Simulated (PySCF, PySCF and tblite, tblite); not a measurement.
**C4H11NOSi2: conformers and averaged spectra**

Aim: find the conformers of C4H11NOSi2 (`CNC(=O)[SiH2]/C=C/[SiH3]`), weigh them, and average their properties.

Programs: PySCF 2.14.0 with density-fitted response routines of our own, and tblite 0.8.0. All values are computed, except where a source is named. Atoms count from 0 throughout.

## 1. The starting structure

19 atoms, charge 0, multiplicity 1; geometry from: MMFF94s geometry.

Bonds of the start (Å): C0–H10 1.10, C0–H8 1.09, C0–H9 1.08, C0–N1 1.44, C2–O3 1.21, C2–Si4 1.93, C5–C6 1.34, C5–H14 1.08, C6–H15 1.10, C6–Si7 1.83, N1–C2 1.39, N1–H11 1.01, Si4–C5 1.87, Si4–H12 1.49, Si4–H13 1.49, Si7–H16 1.49, Si7–H17 1.47, Si7–H18 1.49.

## 2. GFN2-xTB relaxation, conformer 1

What the job is given:

```
{"job": {"xc": "GFN2-xTB", "basis": "xTB", "kind": "relax"}, "charge": 0, "multiplicity": 1}
C      3.038600     1.220100    -0.782700
N      1.860600     0.516400    -0.331100
C      1.938600    -0.839100    -0.017200
O      2.938900    -1.514100    -0.123300
Si     0.339800    -1.736800     0.596200
C     -1.190600    -0.837000     0.007500
C     -1.993300    -0.080400     0.772300
Si    -3.503500     0.799300     0.216900
H      3.830100     1.134600    -0.035000
H      3.364100     0.785000    -1.720900
H      2.762800     2.270700    -0.930700
H      0.984500     1.007700    -0.222100
H      0.288900    -1.776100     2.087700
H      0.253600    -3.129900     0.073600
H     -1.380300    -0.980300    -1.046100
H     -1.803600     0.054600     1.848500
H     -4.197000     0.002400    -0.830500
H     -3.124000     2.105900    -0.350900
H     -4.417900     1.006200     1.372400
```

Run with:

```bash
> OMP_NUM_THREADS=1 python ens_run.py task.json out
```

One launch serves the whole session.

Standard output:

```text
step      E/eV     max force
  0    -668.26815    1.846
  1    -668.36175    1.108
  2    -668.40202    0.581
  3    -668.42500    0.297
  4    -668.43580    0.243
  5    -668.44569    0.288
  6    -668.45290    0.248
  7    -668.45766    0.183
  8    -668.46125    0.169
  9    -668.46414    0.121
 10    -668.46628    0.128
 11    -668.46799    0.111
 12    -668.46939    0.100
 13    -668.47038    0.062
 14    -668.47105    0.070
 15    -668.47160    0.074
 16    -668.47208    0.070
 17    -668.47244    0.043
 18    -668.47268    0.037
 19    -668.47268    0.037
 20    -668.47278    0.030
 21    -668.47297    0.022
 22    -668.47301    0.024
 23    -668.47313    0.021
 24    -668.47323    0.036
 25    -668.47335    0.037
 26    -668.47348    0.033
 27    -668.47364    0.031
 28    -668.47382    0.038
 29    -668.47405    0.039
 30    -668.47429    0.044
 31    -668.47455    0.039
 32    -668.47483    0.040
 33    -668.47514    0.049
 34    -668.47544    0.053
 35    -668.47575    0.044
 36    -668.47609    0.045
 37    -668.47648    0.044
 38    -668.47686    0.044
 39    -668.47711    0.033
 40    -668.47727    0.027
 41    -668.47740    0.033
 42    -668.47760    0.042
 43    -668.47784    0.037
 44    -668.47812    0.038
 45    -668.47841    0.038
 46    -668.47874    0.053
 47    -668.47917    0.069
 48    -668.47969    0.070
 49    -668.48021    0.063
 50    -668.48071    0.053
 51    -668.48138    0.087
 52    -668.48250    0.121
 53    -668.48419    0.136
 54    -668.48625    0.114
 55    -668.48844    0.117
 56    -668.49066    0.167
 57    -668.49091    0.231
 58    -668.49603    0.194
 59    -668.49943    0.143
 60    -668.50326    0.128
 61    -668.50539    0.191
 62    -668.50826    0.124
 63    -668.51071    0.104
 64    -668.51539    0.192
 65    -668.51758    0.120
 66    -668.51964    0.072
 67    -668.52190    0.105
 68    -668.52291    0.082
 69    -668.52411    0.060
 70    -668.52516    0.061
 71    -668.52559    0.049
 72    -668.52603    0.048
 73    -668.52665    0.051
 74    -668.52716    0.041
 75    -668.52764    0.046
 76    -668.52800    0.046
 77    -668.52831    0.044
 78    -668.52860    0.039
 79    -668.52891    0.040
 80    -668.52925    0.044
 81    -668.52962    0.046
 82    -668.53013    0.056
 83    -668.53085    0.063
 84    -668.53161    0.061
 85    -668.53229    0.058
 86    -668.53281    0.048
 87    -668.53319    0.054
 88    -668.53352    0.053
 89    -668.53390    0.057
 90    -668.53436    0.054
 91    -668.53484    0.047
 92    -668.53525    0.047
 93    -668.53555    0.051
 94    -668.53579    0.034
 95    -668.53596    0.027
 96    -668.53606    0.023
 97    -668.53613    0.021
 98    -668.53621    0.019
 99    -668.53633    0.028
100    -668.53644    0.026
101    -668.53653    0.016
102    -668.53658    0.014
103    -668.53663    0.017
104    -668.53670    0.019
105    -668.53678    0.018
106    -668.53688    0.021
107    -668.53698    0.025
108    -668.53711    0.032
109    -668.53725    0.034
110    -668.53743    0.029
111    -668.53760    0.027
112    -668.53774    0.023
113    -668.53785    0.025
114    -668.53794    0.025
115    -668.53804    0.023
116    -668.53817    0.025
117    -668.53833    0.033
118    -668.53852    0.030
119    -668.53866    0.027
120    -668.53876    0.018
121    -668.53883    0.020
122    -668.53890    0.020
123    -668.53898    0.020
124    -668.53906    0.023
125    -668.53914    0.022
126    -668.53920    0.021
127    -668.53924    0.021
128    -668.53928    0.020
129    -668.53932    0.016
130    -668.53934    0.010
131    -668.53936    0.011
132    -668.53937    0.009
133    -668.53939    0.010
134    -668.53942    0.011
135    -668.53944    0.012
136    -668.53946    0.009
137    -668.53947    0.007
138    -668.53948    0.009
139    -668.53949    0.011
140    -668.53951    0.015
141    -668.53952    0.011
142    -668.53953    0.007
143    -668.53954    0.008
144    -668.53955    0.014
145    -668.53957    0.017
146    -668.53959    0.014
147    -668.53960    0.007
148    -668.53962    0.010
149    -668.53963    0.014
150    -668.53965    0.014
151    -668.53968    0.013
152    -668.53970    0.014
153    -668.53973    0.015
154    -668.53975    0.016
155    -668.53977    0.009
156    -668.53978    0.009
157    -668.53979    0.009
158    -668.53980    0.013
159    -668.53982    0.013
160    -668.53983    0.009
161    -668.53985    0.011
162    -668.53987    0.016
163    -668.53992    0.028
164    -668.53997    0.029
165    -668.54001    0.020
166    -668.54004    0.012
167    -668.54007    0.021
168    -668.54012    0.027
169    -668.54018    0.024
170    -668.54023    0.016
171    -668.54027    0.014
172    -668.54031    0.017
173    -668.54035    0.021
174    -668.54042    0.014
175    -668.54046    0.013
176    -668.54048    0.013
177    -668.54051    0.017
178    -668.54056    0.019
179    -668.54062    0.014
180    -668.54066    0.015
181    -668.54069    0.019
182    -668.54072    0.023
183    -668.54077    0.017
184    -668.54080    0.012
185    -668.54083    0.009
186    -668.54084    0.008
187    -668.54085    0.009
188    -668.54087    0.010
189    -668.54089    0.014
190    -668.54090    0.014
191    -668.54091    0.011
192    -668.54092    0.007
193    -668.54093    0.006
194    -668.54094    0.005
195    -668.54094    0.006
196    -668.54094    0.005
197    -668.54095    0.004
198    -668.54095    0.005
199    -668.54095    0.004
```

Wall time 1.6 s (1 thread of Arm Neoverse V1, shared host).

The energy fell by 0.273 eV, and the atoms moved 0.50 Å (root mean square).

GFN2-xTB relaxation, conformer 2:

What the job is given:

```
{"job": {"xc": "GFN2-xTB", "basis": "xTB", "kind": "relax"}, "charge": 0, "multiplicity": 1}
C     -3.704500     1.403000     0.008600
N     -2.711100     0.383200     0.078100
C     -1.598400     0.394700    -0.745800
O     -1.396800     1.262800    -1.607400
Si    -0.290500    -0.991200    -0.587900
C      1.401800    -0.329900    -0.263500
C      2.397500    -0.971500     0.376300
Si     4.088900    -0.310700     0.709100
H     -4.094400     1.457300    -1.010800
H     -4.524900     1.158900     0.706900
H     -3.269300     2.364300     0.279300
H     -2.809100    -0.359300     0.780300
H     -0.253300    -1.849000    -1.798900
H     -0.664200    -1.885700     0.534400
H      1.537400     0.684600    -0.650900
H      2.255500    -1.978900     0.778000
H      5.055200    -1.433300     0.712000
H      4.107200     0.342200     2.031700
H      4.462900     0.667700    -0.336700
```

Standard output:

```text
step      E/eV     max force
  0    -668.27295    1.857
  1    -668.36817    1.180
  2    -668.40048    0.518
  3    -668.42668    0.349
  4    -668.43959    0.306
  5    -668.44781    0.271
  6    -668.45361    0.172
  7    -668.45619    0.115
  8    -668.45794    0.118
  9    -668.45970    0.100
 10    -668.46126    0.094
 11    -668.46262    0.084
 12    -668.46357    0.083
 13    -668.46410    0.052
 14    -668.46441    0.037
 15    -668.46441    0.037
 16    -668.46456    0.034
 17    -668.46497    0.056
 18    -668.46512    0.059
 19    -668.46545    0.078
 20    -668.46584    0.068
 21    -668.46602    0.033
 22    -668.46625    0.046
 23    -668.46651    0.078
 24    -668.46685    0.071
 25    -668.46717    0.044
 26    -668.46745    0.041
 27    -668.46771    0.049
 28    -668.46802    0.059
 29    -668.46838    0.065
 30    -668.46873    0.053
 31    -668.46898    0.033
 32    -668.46916    0.031
 33    -668.46938    0.043
 34    -668.46972    0.067
 35    -668.47022    0.075
 36    -668.47080    0.065
 37    -668.47135    0.057
 38    -668.47184    0.054
 39    -668.47235    0.059
 40    -668.47292    0.058
 41    -668.47346    0.052
 42    -668.47390    0.051
 43    -668.47441    0.067
 44    -668.47515    0.088
 45    -668.47610    0.092
 46    -668.47709    0.081
 47    -668.47788    0.055
 48    -668.47843    0.056
 49    -668.47896    0.057
 50    -668.47972    0.062
 51    -668.48083    0.098
 52    -668.48082    0.179
 53    -668.48299    0.089
 54    -668.48396    0.077
 55    -668.48668    0.145
 56    -668.48769    0.121
 57    -668.48878    0.085
 58    -668.49067    0.085
 59    -668.49121    0.064
 60    -668.49197    0.068
 61    -668.49410    0.080
 62    -668.49550    0.102
 63    -668.49746    0.136
 64    -668.50029    0.156
 65    -668.50357    0.148
 66    -668.50626    0.192
 67    -668.50840    0.115
 68    -668.51001    0.100
 69    -668.51284    0.089
 70    -668.51448    0.080
 71    -668.51546    0.075
 72    -668.51616    0.095
 73    -668.51707    0.097
 74    -668.51841    0.083
 75    -668.52087    0.081
 76    -668.52149    0.082
 77    -668.52270    0.055
 78    -668.52327    0.050
 79    -668.52363    0.034
 80    -668.52384    0.035
 81    -668.52407    0.036
 82    -668.52438    0.049
 83    -668.52474    0.041
 84    -668.52492    0.035
 85    -668.52508    0.031
 86    -668.52527    0.033
 87    -668.52552    0.031
 88    -668.52579    0.033
 89    -668.52606    0.038
 90    -668.52638    0.040
 91    -668.52672    0.038
 92    -668.52697    0.032
 93    -668.52712    0.056
 94    -668.52726    0.030
 95    -668.52743    0.027
 96    -668.52757    0.017
 97    -668.52765    0.016
 98    -668.52770    0.016
 99    -668.52776    0.017
100    -668.52786    0.027
101    -668.52803    0.041
102    -668.52828    0.050
103    -668.52853    0.049
104    -668.52872    0.039
105    -668.52887    0.027
106    -668.52903    0.023
107    -668.52917    0.027
108    -668.52928    0.028
109    -668.52939    0.027
110    -668.52952    0.022
111    -668.52965    0.021
112    -668.52979    0.022
113    -668.52992    0.023
114    -668.53004    0.029
115    -668.53016    0.029
116    -668.53026    0.022
117    -668.53033    0.017
118    -668.53037    0.016
119    -668.53041    0.018
120    -668.53043    0.013
121    -668.53046    0.010
122    -668.53047    0.011
123    -668.53048    0.009
124    -668.53049    0.005
125    -668.53050    0.004
126    -668.53050    0.003
```

Wall time 1.1 s (1 thread of Arm Neoverse V1, shared host).

Gain 0.258 eV; displacement 0.44 Å root mean square.

(Part 1 of 3 ends here.)
